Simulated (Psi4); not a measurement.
# SnH2O2 (SMILES [OH][Sn][OH]): TPSS/def2-SV(P) (core potential, sweep point 1), part 2 of 2

Psi4 1.11. The steps go on from the part before.

### 3 The triplet at the same level

The input, h2o2sn.py:

```python
import psi4

psi4.set_memory(1600000000)
psi4.set_num_threads(1)
psi4.set_output_file('output.dat', False)

mol = psi4.geometry("""
0 3
O     -1.86005742     0.33599330    -1.15991390
Sn    -0.29045091    -1.78371249     1.51348165
O      2.95137426     0.00548021     1.20205479
H     -3.59274731    -0.01058247    -1.57111830
H      2.88598974     1.31354863    -0.06292788
units au
symmetry c1
""")

options = {'basis': 'def2-SV(P)', 'reference': 'uks', 'puream': True, 'scf_type': 'pk', 'dft_radial_points': 99, 'dft_spherical_points': 590, 'maxiter': 100}
psi4.set_options(options)

E, wfn = psi4.energy("TPSS", return_wfn=True)
print(f'TPSS energy: {E:.10f} Eh')
for k, v in sorted(psi4.core.scalar_variables().items()):
    print(f'{k:45s} {v:18.10f}')
```

On the command line:

```bash
python h2o2sn.py
```

output.dat:

```text
Psi4 1.11 release

   => Loading Basis Set <=

    Name: DEF2-SV(P)
    Role: ORBITAL
    Keyword: BASIS

    !!!  WARNING: ECP capability is in beta. Please check occupations closely.  !!!

         ---------------------------------------------------------
                                   SCF
                              UKS Reference
                        1 Threads,   1525 MiB Core
         ---------------------------------------------------------

  ==> Geometry <==

    Molecular point group: c1
    Full point group: C1

    Geometry (in Bohr), charge = 0, multiplicity = 3:

       Center              X                  Y                   Z               Mass
    ------------   -----------------  -----------------  -----------------  -----------------
         O           -1.742568339814     1.681579509994    -2.332675312298    15.994914619570
         SN          -0.172961829814    -0.438126280006     0.340720237702   119.902201630000
         O            3.068863340186     1.351066419994     0.029293377702    15.994914619570
         H           -3.475258229814     1.335003739994    -2.743879712298     1.007825032230
         H            3.003478820186     2.659134839994    -1.235689292298     1.007825032230

  Running in c1 symmetry.

  Rotational constants: A =      0.32310  B =      0.23682  C =      0.13666 [cm^-1]
  Rotational constants: A =   9686.42744  B =   7099.68265  C =   4096.87299 [MHz]
  Nuclear repulsion =  127.037901338857409

  Charge       = 0
  Multiplicity = 3
  Electrons    = 40
  Nalpha       = 21
  Nbeta        = 19

  ==> Algorithm <==

  SCF Algorithm Type is PK.
  DIIS enabled.
  MOM disabled.
  Fractional occupation disabled.
  Guess Type is SAD.
  Energy threshold   = 1.00e-06
  Density threshold  = 1.00e-06
  Integral threshold = 1.00e-12

  ==> Primary Basis <==

  Basis Set: DEF2-SV(P)
    Blend: DEF2-SV(P)
    Number of shells: 26
    Number of basis functions: 58
    Number of Cartesian functions: 62
    Spherical Harmonics?: true
    Max angular momentum: 2

  Core potential: DEF2-SV(P)
    Number of shells: 4
    Number of ECP primitives: 18
    Number of ECP core electrons: 28
    Max angular momentum: 3

  ==> DFT Potential <==

   => LibXC <=

    Version 7.1.2

   => Composite Functional: TPSS <=

    TPSS Meta-GGA XC Functional

    Deriv               =              1
    GGA                 =           TRUE
    Meta                =           TRUE

    Exchange Hybrid     =          FALSE
    MP2 Hybrid          =          FALSE

   => Exchange Functionals <=

    1.0000   XC_MGGA_X_TPSS

   => Correlation Functionals <=

    1.0000   XC_MGGA_C_TPSS

   => LibXC Density Thresholds  <==

    XC_MGGA_C_TPSS:  1.00E-15
    XC_MGGA_X_TPSS:  1.00E-15

   => Molecular Quadrature <=

    Radial Scheme          =       TREUTLER
    Pruning Scheme         =           NONE
    Nuclear Scheme         =       TREUTLER

    Blocking Scheme        =         OCTREE
    BS radius alpha        =              1
    Pruning alpha          =              1
    Radial Points          =             99
    Spherical Points       =            590
    Total Points           =         278833
    Total Blocks           =           2063
    Max Points             =            256
    Max Functions          =             57
    Weights Tolerance      =       1.00E-15

  ==> Integral Setup <==

  Using in-core PK algorithm.
   Calculation information:
      Number of atoms:                   5
      Number of AO shells:              26
      Number of primitives:             55
      Number of atomic orbitals:        62
      Number of basis functions:        58

      Integral cutoff                 1.00e-12
      Number of threads:                 1

  Performing in-core PK
  Using 2929232 doubles for integral storage.
  We computed 59563 shell quartets total.
  Whereas there are 61776 unique shell quartets.

  ==> DiskJK: Disk-Based J/K Matrices <==

    J tasked:                  Yes
    K tasked:                   No
    wK tasked:                  No
    Memory [MiB]:              169
    Schwarz Cutoff:          1E-12

  Cached 100.0% of DFT collocation blocks in 0.952 [GiB].

  Minimum eigenvalue in the overlap matrix is 3.9245385633E-02.
  Reciprocal condition number of the overlap matrix is 9.9733686325E-03.
    Using symmetric orthogonalization.

  ==> Pre-Iterations <==

  SCF Guess: Superposition of Atomic Densities via on-the-fly atomic UHF (no occupation information).

   -------------------------
    Irrep   Nso     Nmo
   -------------------------
     A         58      58
   -------------------------
    Total      58      58
   -------------------------

  ==> Iterations <==

                        Total Energy        Delta E     RMS |[F,P]|

   @UKS iter SAD:  -364.13576093472386   -3.64136e+02   0.00000e+00
   @UKS iter   1:  -365.23449350102396   -1.09873e+00   1.76841e-02 ADIIS/DIIS
   @UKS iter   2:  -361.52214243257527    3.71235e+00   4.42258e-02 ADIIS/DIIS
   @UKS iter   3:  -365.56313726212670   -4.04099e+00   7.97542e-03 ADIIS/DIIS
   @UKS iter   4:  -365.24963233319272    3.13505e-01   1.44706e-02 ADIIS/DIIS
   @UKS iter   5:  -365.65708664894737   -4.07454e-01   1.40531e-03 ADIIS/DIIS
   @UKS iter   6:  -365.66054625506825   -3.45961e-03   1.82856e-04 ADIIS/DIIS
   @UKS iter   7:  -365.66061962596001   -7.33709e-05   7.82089e-05 DIIS
   @UKS iter   8:  -365.66063485312475   -1.52272e-05   2.26069e-05 DIIS
   @UKS iter   9:  -365.66063553403205   -6.80907e-07   1.38658e-05 DIIS
   @UKS iter  10:  -365.66063585650329   -3.22471e-07   8.57655e-06 DIIS
   @UKS iter  11:  -365.66063597529381   -1.18791e-07   9.94276e-07 DIIS
  Energy and wave function converged.

  ==> Post-Iterations <==

   Electrons on quadrature grid:
      Nalpha   =   21.0000003649 ; deviation = 3.649e-07
      Nbeta    =   19.0000004035 ; deviation = 4.035e-07
      Ntotal   =   40.0000007683 ; deviation = 7.683e-07

   @Spin Contamination Metric:   3.026298959E-03
   @S^2 Expected:                2.000000000E+00
   @S^2 Observed:                2.003026299E+00
   @S   Expected:                1.000000000E+00
   @S   Observed:                1.000000000E+00

    Orbital Energies [Eh]
    ---------------------

    Alpha Occupied:

       1A    -18.906871     2A    -18.884347     3A     -4.934060
       4A     -3.308772     5A     -3.307148     6A     -3.302085
       7A     -0.980019     8A     -0.960978     9A     -0.953883
      10A     -0.948278    11A     -0.946957    12A     -0.900096
      13A     -0.870786    14A     -0.485964    15A     -0.432262
      16A     -0.360136    17A     -0.298698    18A     -0.289785
      19A     -0.268270    20A     -0.258592    21A     -0.112502

    Alpha Virtual:

      22A     -0.044330    23A     -0.004880    24A      0.065919
      25A      0.094821    26A      0.151078    27A      0.213209
      28A      0.250799    29A      0.258087    30A      0.329374
      31A      0.333562    32A      0.341760    33A      0.428931
      34A      0.531456    35A      0.626873    36A      0.660239
      37A      0.928259    38A      0.935599    39A      0.979068
      40A      0.981364    41A      1.115597    42A      1.171013
      43A      1.260854    44A      1.328668    45A      2.528083
      46A      2.531658    47A      2.551549    48A      2.587324
      49A      2.598913    50A      2.618936    51A      2.721311
      52A      2.729988    53A      2.972133    54A      2.995793
      55A     14.318235    56A     14.858897    57A     15.063587
      58A     51.782239

    Beta Occupied:

       1A    -18.898130     2A    -18.877318     3A     -4.931138
       4A     -3.306669     5A     -3.305165     6A     -3.297163
       7A     -0.972891     8A     -0.951763     9A     -0.948806
      10A     -0.940750    11A     -0.939316    12A     -0.884849
      13A     -0.857820    14A     -0.469974    15A     -0.423970
      16A     -0.330073    17A     -0.274282    18A     -0.273099
      19A     -0.244424

    Beta Virtual:

      20A     -0.215456    21A     -0.055107    22A     -0.015573
      23A      0.017939    24A      0.078429    25A      0.102270
      26A      0.172984    27A      0.236871    28A      0.269548
      29A      0.274137    30A      0.368476    31A      0.374727
      32A      0.379867    33A      0.476241    34A      0.556289
      35A      0.634116    36A      0.673032    37A      0.948608
      38A      0.950818    39A      0.992833    40A      0.997481
      41A      1.122763    42A      1.183579    43A      1.277574
      44A      1.342838    45A      2.544638    46A      2.550128
      47A      2.563261    48A      2.612395    49A      2.621338
      50A      2.639722    51A      2.744005    52A      2.750800
      53A      2.986412    54A      3.007771    55A     14.328912
      56A     14.866831    57A     15.068145    58A     51.784501

    Final Occupation by Irrep:
              A
    DOCC [    19 ]
    SOCC [     2 ]
    NA   [    21 ]
    NB   [    19 ]

  @UKS Final Energy:  -365.66063597529381

   => Energetics <=

    Nuclear Repulsion Energy =            127.0379013388574094
    One-Electron Energy =                -838.0476923051883205
    Two-Electron Energy =                 381.2853451211660740
    DFT Exchange-Correlation Energy =     -35.9361901301289564
    Empirical Dispersion Energy =           0.0000000000000000
    VV10 Nonlocal Energy =                  0.0000000000000000
    Total Energy =                       -365.6606359752938147

  UHF NO Occupations:
  HONO-2 :   19  A 1.9992293
  HONO-1 :   20  A 1.0000000
  HONO-0 :   21  A 1.0000000
  LUNO+0 :   22  A 0.0007707
  LUNO+1 :   23  A 0.0001794
  LUNO+2 :   24  A 0.0001769
  LUNO+3 :   25  A 0.0001156

Computation Completed

Properties will be evaluated at   0.000000,   0.000000,   0.000000 [a0]

Properties computed using the SCF density matrix

 Multipole Moments:

 ------------------------------------------------------------------------------------
     Multipole            Electronic (a.u.)      Nuclear  (a.u.)        Total (a.u.)
 ------------------------------------------------------------------------------------

 L = 1.  Multiply by 2.5417464519 to convert [e a0] to [Debye]
 Dipole X            :         -7.2140474            6.3334203           -0.8806271
 Dipole Y            :        -18.8841659           18.6165279           -0.2676381
 Dipole Z            :         14.7885029          -14.9107793           -0.1222763
 Magnitude           :                                                    0.9284857

 ------------------------------------------------------------------------------------

	total time  =         29 seconds =       0.48 minutes
```

The script printed:

```text
TPSS energy: -365.6606359753 Eh
CURRENT ENERGY                                   -365.6606359753
CURRENT REFERENCE ENERGY                         -365.6606359753
DD SOLVATION ENERGY                                 0.0000000000
DFT FUNCTIONAL TOTAL ENERGY                      -365.6606359753
DFT TOTAL ENERGY                                 -365.6606359753
DFT VV10 ENERGY                                     0.0000000000
DFT XC ENERGY                                     -35.9361901301
GRID ELECTRONS ALPHA                               21.0000003649
GRID ELECTRONS BETA                                19.0000004035
GRID ELECTRONS TOTAL                               40.0000007683
NUCLEAR REPULSION ENERGY                          127.0379013389
ONE-ELECTRON ENERGY                              -838.0476923052
PCM POLARIZATION ENERGY                             0.0000000000
PE ENERGY                                           0.0000000000
SCF ITERATION ENERGY                             -365.6606359753
SCF ITERATIONS                                     11.0000000000
SCF TOTAL ENERGY                                 -365.6606359753
TWO-ELECTRON ENERGY                               381.2853451212
XC GRID RADIAL POINTS                              99.0000000000
XC GRID SPHERICAL POINTS                          590.0000000000
XC GRID TOTAL POINTS                           278833.0000000000
```

Wall time 30 s (1 thread of Intel Xeon Platinum 8124M at 3.00GHz (Skylake/Cascade Lake), shared host); peak memory 1.2 GiB.

### 4 Results

The summary covers parts 1 to 2.

Level: TPSS/def2-SV(P) (core potential, sweep point 1).

| quantity | value |
| --- | --- |
| singlet: total energy | -365.78168 Eh |
| singlet: dipole moment | 2.29 D |
| singlet: HOMO energy | -6.13 eV |
| singlet: LUMO energy | -2.31 eV |
| singlet: HOMO–LUMO gap | 3.81 eV |
| triplet: total energy | -365.66064 Eh |
| triplet: dipole moment | 2.36 D |
| triplet: HOMO energy (highest over α and β) | -3.06 eV |
| triplet: ⟨S²⟩ | 2.003 |
| vertical energy of the triplet above the singlet | 3.294 eV |

In words: At this shape the triplet lies 3.29 eV (76 kcal/mol) above the singlet.
